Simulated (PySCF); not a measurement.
# C4H10AgN (Ag(CNH)(CH3)3): the cost of one run

Programs: PySCF 2.14.0, with routines of our own; each step states its level. All values are computed. Atoms count from 0.

### 1 The starting structure

16 atoms, charge 0, states of the metal's open shell are computed; geometry from: model geometry, bond lengths from ionic radii.

### 2 Ligand-field states: state-averaged CASSCF

Job settings and geometry (Å):

```
{"job": {"kind": "lf", "basis": {"metal": "x2c-TZVPall", "ligand": "x2c-SVPall"}, "nevpt": true}, "charge": 0, "metal": "Ag", "open_shell": "d8"}
Ag     0.000000     0.000000     0.000000
C      0.000000     0.000000     2.010000
N      0.000000     0.000000     3.170000
H      0.000000     0.000000     4.180000
C      1.970486     0.000000    -0.696625
H      1.980661     0.000000    -1.796578
H      2.497461     0.895177    -0.334748
H      2.497461    -0.895177    -0.334748
C     -0.985243     1.706491    -0.696625
H     -0.990330     1.715303    -1.796578
H     -2.023977     1.715276    -0.334748
H     -0.473484     2.610453    -0.334748
C     -0.985243    -1.706491    -0.696625
H     -0.990330    -1.715303    -1.796578
H     -0.473484    -2.610453    -0.334748
H     -2.023977    -1.715276    -0.334748
```

With the program's defaults for keys left out, this is: state-averaged CASSCF of the metal d shell, SC-NEVPT2 on the averaged canonical orbitals, state-interaction spin-orbit coupling.

Launch:

```console
OMP_NUM_THREADS=1 python lf_run.py task.json out
```

One launch serves the whole session: the jobs run in the order shown.

Q: Estimate the wall time and peak memory of this first job on 1 thread of Arm Neoverse V2, shared host.

About 18 s, with a peak of 0.47 GiB.
